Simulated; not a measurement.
# BCl2H5Si2: energies of removing a hydrogen from a Python script

The task is energies of removing a hydrogen, for BCl2H5Si2. SMILES: B[Si]([SiH3])(Cl)Cl.

All numbers are computed with an electronic-structure code, driven from Python. Level of theory: PBE/6-31G*.

## (1) The structure

Bond lengths: B1–Si2 1.881 Å, Si2–Si3 2.210 Å, Si2–Cl4 2.060 Å, Si2–Cl5 2.102 Å, B1–H6 1.193 Å, B1–H7 1.227 Å, Si3–H8 1.412 Å, Si3–H9 1.470 Å, Si3–H10 1.510 Å. Angles (14 of 15 angles, heavy atoms first): B1–Si2–Si3 107.9°, B1–Si2–Cl4 112.0°, B1–Si2–Cl5 110.2°, Si3–Si2–Cl4 109.0°, Si3–Si2–Cl5 110.2°, Cl4–Si2–Cl5 107.5°, Si2–B1–H6 123.6°, Si2–B1–H7 120.6°, Si2–Si3–H8 111.7°, Si2–Si3–H9 110.9°, Si2–Si3–H10 110.2°, H6–B1–H7 115.7°, H8–Si3–H9 109.3°, H8–Si3–H10 108.6°.

The script holds or builds the structure itself.

## (2) The code

Contents of bcl2h5si2.py:

```python
'''Cost of removing each kind of hydrogen from BCl2H5Si2, fragments frozen.'''

import dft

params = {
    'basis_set': '6-31G*',
    'xc': 'pbe',
}


def single_point(molecule, charge=0, unpaired=0):
    calc = molecule.calculation().basis(gaussian=params['basis_set']).functional(params['xc'])
    if charge:
        calc = calc.charge(charge)
    if unpaired:
        calc = calc.spin('collinear', total=unpaired)
    return calc.run(threads=1, pin='off').report['free_energy_ev']

GEOMETRY = '''
B    -1.31780    1.26060   -0.10980
Si    0.04920    0.16670   -0.79680
Si    0.82300   -1.07370    0.85990
Cl   -0.63100   -1.06920   -2.29830
Cl    1.59000    1.34900   -1.59960
H    -2.32490    0.83690    0.36800
H    -1.24180    2.48220   -0.19260
H    -0.18720   -1.88770    1.41830
H     1.93430   -1.92240    0.40560
H     1.38920   -0.19360    1.94820
'''

def without(molecule, index):
    rest = dft.Crystal.molecule()
    for i, site in enumerate(molecule.cartesian_sites):
        if i != index:
            rest = rest.atom(site.symbol, site.position_ang)
    return rest


def main() -> None:
    geometry = dft.Crystal.molecule()
    for line in GEOMETRY.strip().splitlines():
        symbol, *xyz = line.split()
        geometry = geometry.atom(symbol, [float(v) for v in xyz])

    whole = single_point(geometry, 0)
    hydrogen = single_point(dft.Crystal.molecule().atom('H', (0, 0, 0)), 0, 1)
    print(f'E(molecule) = {whole:.5f} eV, E(H) = {hydrogen:.5f} eV')
    for index in [6, 9]:
        radical = single_point(without(geometry, index), 0, 1)
        print(f'H{index}: homolysis {23.060548 * (radical + hydrogen - whole):.1f} kcal/mol')


if __name__ == '__main__':
    main()
```

## (3) The calls as engine input

The engine receives this input (first run):

```yaml
crystal:
  periodic: [false, false, false]
  atoms:
    - { symbol: B, position_ang: [-1.3178, 1.2606, -0.1098] }
    - { symbol: Si, position_ang: [0.0492, 0.1667, -0.7968] }
    - { symbol: Si, position_ang: [0.823, -1.0737, 0.8599] }
    - { symbol: Cl, position_ang: [-0.631, -1.0692, -2.2983] }
    - { symbol: Cl, position_ang: [1.59, 1.349, -1.5996] }
    - { symbol: H, position_ang: [-2.3249, 0.8369, 0.368] }
    - { symbol: H, position_ang: [-1.2418, 2.4822, -0.1926] }
    - { symbol: H, position_ang: [-0.1872, -1.8877, 1.4183] }
    - { symbol: H, position_ang: [1.9343, -1.9224, 0.4056] }
    - { symbol: H, position_ang: [1.3892, -0.1936, 1.9482] }
basis:
  gaussian:
    orbitals: "6-31G*"
hamiltonian:
  xc: pbe
```

## (4) The run

Command:

```sh
> python bcl2h5si2.py
```

Output:

```text
E(molecule) = -41537.60320 eV, E(H) = -13.53580 eV
H6: homolysis 102.4 kcal/mol
H9: homolysis 87.3 kcal/mol
```

Wall time 17 s (1 thread of Arm Neoverse V2, shared host); peak memory 0.23 GiB.

## (5) What changed from run to run

The engine's inputs for the other runs:

Run 2, against run 1:

```diff
@@ -4,10 +4 @@
-    - { symbol: B, position_ang: [-1.3178, 1.2606, -0.1098] }
-    - { symbol: Si, position_ang: [0.0492, 0.1667, -0.7968] }
-    - { symbol: Si, position_ang: [0.823, -1.0737, 0.8599] }
-    - { symbol: Cl, position_ang: [-0.631, -1.0692, -2.2983] }
-    - { symbol: Cl, position_ang: [1.59, 1.349, -1.5996] }
-    - { symbol: H, position_ang: [-2.3249, 0.8369, 0.368] }
-    - { symbol: H, position_ang: [-1.2418, 2.4822, -0.1926] }
-    - { symbol: H, position_ang: [-0.1872, -1.8877, 1.4183] }
-    - { symbol: H, position_ang: [1.9343, -1.9224, 0.4056] }
-    - { symbol: H, position_ang: [1.3892, -0.1936, 1.9482] }
+    - { symbol: H, position_ang: [0.0, 0.0, 0.0] }
@@ -18,0 +10,3 @@
+magnetization:
+  spin_polarized: true
+  initial_magnetization: 1.0
```

Run 3, against run 1:

```diff
@@ -10 +9,0 @@
-    - { symbol: H, position_ang: [-1.2418, 2.4822, -0.1926] }
@@ -18,0 +18,3 @@
+magnetization:
+  spin_polarized: true
+  initial_magnetization: 1.0
```

Run 4, against run 1:

```diff
@@ -13 +12,0 @@
-    - { symbol: H, position_ang: [1.3892, -0.1936, 1.9482] }
@@ -18,0 +18,3 @@
+magnetization:
+  spin_polarized: true
+  initial_magnetization: 1.0
```

## (6) What the script built

Run 4 starts from these 9 atoms:

```xyz
9

B    -1.318    1.261   -0.110
Si    0.049    0.167   -0.797
Si    0.823   -1.074    0.860
Cl   -0.631   -1.069   -2.298
Cl    1.590    1.349   -1.600
H    -2.325    0.837    0.368
H    -1.242    2.482   -0.193
H    -0.187   -1.888    1.418
H     1.934   -1.922    0.406
```

## (7) What each run gave

One row for each of the 4 runs:

| run | system | unpaired or total moment | energy (eV) | <S²> | SCF cycles | CPU time (s) |
| --- | --- | --- | --- | --- | --- | --- |
| 1 | BCl2H5Si2 | not set | -41537.6032 | 0.00 | 16 | 3.4 |
| 2 | H | 1 | -13.5358 | 0.75 | 8 | 0.03 |
| 3 | BCl2H4Si2 | 1 | -41519.6278 | 0.75 | 19 | 6.5 |
| 4 | BCl2H4Si2 | 1 | -41520.2834 | 0.75 | 24 | 6.8 |

Totals carry meaning only in balanced differences at one level of theory.

## (8) Outcome

```
                                              quantity                               value
weakest bond to hydrogen among those tried (homolysis)  H9 (counted from 0), 87.3 kcal/mol
                                         runs compared                                   4
```

**Reading.** The fragments aren't relaxed and zero-point energy is left out, so these aren't bond dissociation enthalpies. All 4 runs converged, in 8 to 24 cycles. The geometry is a force-field or estimated start, not a minimum of this method, and the basis set is short of its limit. All parts are taken at fixed geometry, without zero-point energy.
